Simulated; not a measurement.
# PF2: one candidate of a structure search, part 3 of 3

Aim: relax a trial structure of PF2 and see where it ends.

DFT PBE+D3(BJ), scalar-relativistic, plane waves, PAW.

**5. Spin check on a coarse mesh**

Contents of input.yaml:

```yaml
crystal:
  lattice:
    - [0.0, 2.6762585505, 2.6762585505]
    - [2.6762585505, 0.0, 2.6762585505]
    - [2.6762585505, 2.6762585505, 0.0]
  atoms:
    - { symbol: P, position: [0.0, 0.0, 0.0] }
    - { symbol: F, position: [0.25, 0.25, 0.25], spin: 1.0 }
    - { symbol: F, position: [0.75, 0.75, 0.75], spin: 1.0 }
basis:
  ecutwfc: 420
kpoints:
  mp_grid: { grid: [6, 6, 6] }
hamiltonian:
  xc: pbe
  dispersion: d3bj
scf:
  occupations: { method: gaussian, width: 0.1 }
  lower_state_search: "off"
output:
  forces: true
  stress: true
  eigenvalues: true
  populations: true
magnetization:
  spin_polarized: true
```

The run is started by

```console
$ dft run input.yaml --threads 1 --pin off --max-ram 2560MiB --backend cpu --events-out ev --progress --plain --runs-dir out
```

The log of the run, shortened:

```text
[...]
SCF converged after 14 iterations
Magnetization: 0.0000 μB (9.5000 up, 9.5000 down)
Absolute magnetization: 0.0000 μB (∫|ρ↑−ρ↓|, with the PAW one-centre terms)
Spin contamination: 0.0000 ħ² per cell (⟨S²⟩ above its minimum at these occupations)
Per-site moments (μB) at R_I (Å): [(5.557993805987697e-7, 0.9560545053791818), (-1.1259414576127676e-7, 0.9560545053791818), (-1.1259414554419718e-7, 0.9560545053791818)]
[...]
  P = ⅓ Tr σ = 0.0005 GPa (0.005 kbar)
--- Band table (eV; the first three rows and the last of 32) ---
  k-point 0 ↑: bands = ["-18.8036", "-17.5280", "-3.1354", "-0.2737", "-0.2737", "-0.2737", "0.8064", "0.8064", "0.8064", "6.7170", "6.7170", "6.7170", "14.7637", "16.3042", "16.3042"]
[...]
--- Löwdin populations: 3 sites ---
  site symbol       q [e]    m [muB]
     0      P      4.0889     0.0000
     1      F      7.4049    -0.0000
     2      F      7.4049    -0.0000
  spilling = 0.005324 (of n_electrons = 19.000000)
```

Wall time 2.8 s (1 thread of Intel Xeon at 2.70GHz, shared host); peak memory 0.3 GiB.

By site:

```
atom  Löwdin electrons
  P1              4.09
  F2              7.41
  F3              7.41
```

The same cell is solved with trial moments on F. The largest site moment that stays is 0.00 μB and the cell's total 0.00 μB. The workflow keeps spin only above 0.25 μB on a site, so the next run goes without spin.

**6. Full relaxation**

The end of the coarse run is made exact in the group found at a tolerance of 0.06 Å and reduced to its primitive cell.

Contents of input.yaml:

```yaml
crystal:
  lattice:
    - [0.0, 2.6762585505, 2.6762585505]
    - [2.6762585505, 0.0, 2.6762585505]
    - [2.6762585505, 2.6762585505, 0.0]
  atoms:
    - { symbol: P, position: [0.0, 0.0, 0.0] }
    - { symbol: F, position: [0.25, 0.25, 0.25] }
    - { symbol: F, position: [0.75, 0.75, 0.75] }
basis:
  ecutwfc: 420
kpoints:
  mp_grid: { grid: [16, 16, 16] }
hamiltonian:
  xc: pbe
  dispersion: d3bj
scf:
  occupations: { method: gaussian, width: 0.1 }
output:
  forces: true
  stress: true
  eigenvalues: true
relax:
  adjacent_minimum: "off"
  f_tol: 0.01
  max_steps: 80
  cell: { stress_tol: 0.05 }
```

The run is started by

```console
$ dft run input.yaml --threads 1 --pin off --max-ram 2560MiB --backend cpu --events-out ev --progress --plain --runs-dir out
```

The log of the run, shortened:

```text
Warning: RAYON_NUM_THREADS=1 ignored (pool sized by the plan → 1); use --threads N
[...]
Pseudopotentials: kind: paw
Pseudopotential: P, paw, valence charge 5, recommended cutoff 420 eV (normal), P.paw
Pseudopotential: F, paw, valence charge 7, recommended cutoff 420 eV (normal), F.paw
Functional definition: PBE
[...]
Crystal: 3 atoms, lattice volume = 38.337 Å³
[...]
  cell:  # Å, volume = 38.3180 Å³
    - [-6.667771996171963e-36, 2.6758247893036935, 2.6758247893036935]
    - [2.6758247893036935, -1.5923037602798714e-36, 2.6758247893036935]
    - [2.6758247893036935, 2.6758247893036935, -1.6221594557851193e-35]
  atoms:
    - { symbol: P, position: [-2.6202538815847742e-36, 1.122477915374368e-36, 2.391365993623653e-36] }
    - { symbol: F, position: [0.24999999999999997, 0.24999999999999997, 0.24999999999999997] }
    - { symbol: F, position: [0.7499999999999998, 0.7499999999999998, 0.7499999999999998] }
```

Wall time 14 s (1 thread of Intel Xeon at 2.70GHz, shared host); peak memory 0.4 GiB.

Relaxation path:

| step | energy from step 1 (eV/cell) | largest force component (eV/Å) | pressure (GPa) | volume (Å³) |
| --- | --- | --- | --- | --- |
| 1 | 0.0000 | 0.0000 | -0.06 | 38.34 |
| 2 | -0.0001 | 0.0000 | -0.01 | 38.32 |
| 3 | 0.0000 | 0.0000 | -0.01 | 38.32 |

Step 1 is the start. Step 3 repeats the geometry before it on a plane-wave basis chosen anew for that cell, so its energy need not be comparable with the rows above.

Lengths and angles in the start's conventional setting:

|  | before | after | change |
| --- | --- | --- | --- |
| a (Å) | 5.353 | 5.352 | 0.0 % |
| b (Å) | 5.353 | 5.352 | 0.0 % |
| c (Å) | 5.353 | 5.352 | 0.0 % |
| volume (Å³/atom) | 12.78 | 12.77 | 0.0 % |
| shortest distance (Å) | 2.318 | 2.317 | 0.0 % |
| space group (0.01 Å) | Fm-3m | Fm-3m | same |

Forces and stress were held to the start's 48 operations: a distortion of lower symmetry was not tested.

**7. The same system, input altered**

Contents of input.yaml:

```yaml
crystal:
  lattice:
    - [0.0, 2.6758247893, 2.6758247893]
    - [2.6758247893, 0.0, 2.6758247893]
    - [2.6758247893, 2.6758247893, 0.0]
  atoms:
    - { symbol: P, position: [0.0, 0.0, 0.0] }
    - { symbol: F, position: [0.25, 0.25, 0.25] }
    - { symbol: F, position: [0.75, 0.75, 0.75] }
basis:
  ecutwfc: 420
  ecutrho_ratio: 0
kpoints:
  mp_grid: { grid: [16, 16, 16] }
hamiltonian:
  xc: pbe
  dispersion: d3bj
scf:
  occupations: { method: gaussian, width: 0.1 }
  max_iter: 100
output:
  forces: true
  eigenvalues: true
  stress: true
```

The run is started by

```console
$ dft run input.yaml --threads 1 --pin off --max-ram 2560MiB --backend cpu --events-out ev --progress --plain --runs-dir out
```

The log of the run:

```text
Error: invalid value for `basis.ecutrho_ratio`: must be in [1, 1024]; got 0
```

Run time: 0.1 s. Hardware: 1 thread of Intel Xeon at 2.70GHz, shared host; peak memory 0.076 GiB.

**8. Reading the log**

The program refused the input before any cycle. Its message: «invalid value for `basis.ecutrho_ratio`: must be in [1, 1024]; got 0»

In the input, basis.ecutrho_ratio is 0. A value lies outside the range that the key allows.

What to do: delete basis.ecutrho_ratio (the default then holds).

**9. Results**

What follows sums up all 3 parts. Changes of volume or cell count from the first structure of part 1.

| quantity | value |
| --- | --- |
| symmetry at the end (tolerance 0.05 Å) | space group Fm-3m (No. 225) |
| conventional cell | a = 5.352 Å, b = 5.352 Å, c = 5.352 Å, α = 90.00°, β = 90.00°, γ = 90.00° |
| volume | 12.77 Å³/atom |
| energy over the elements (uncorrected; H, N, O, F and Cl as molecules), black P | -0.65 eV/atom |
| gap on the mesh | none (metal) |

**Reading.** The space group Fm-3m (No. 225) is kept, and the volume per atom shrinks by 13.5 % from the first guess. It lies below the elements, which doesn't yet make it stable: competing phases were not computed in this session. No finished test with a distortion of lower symmetry is shown, so the end may be a saddle point. The log warns that the dispersion term switches its coefficients with the atoms' coordination near these geometries, so kinks or extra dips may come from it and not from the bonding. A spin-polarised run here lost its starting moments, which speaks against magnetism, though one start doesn't rule it out. Other magnetic orders were not searched.
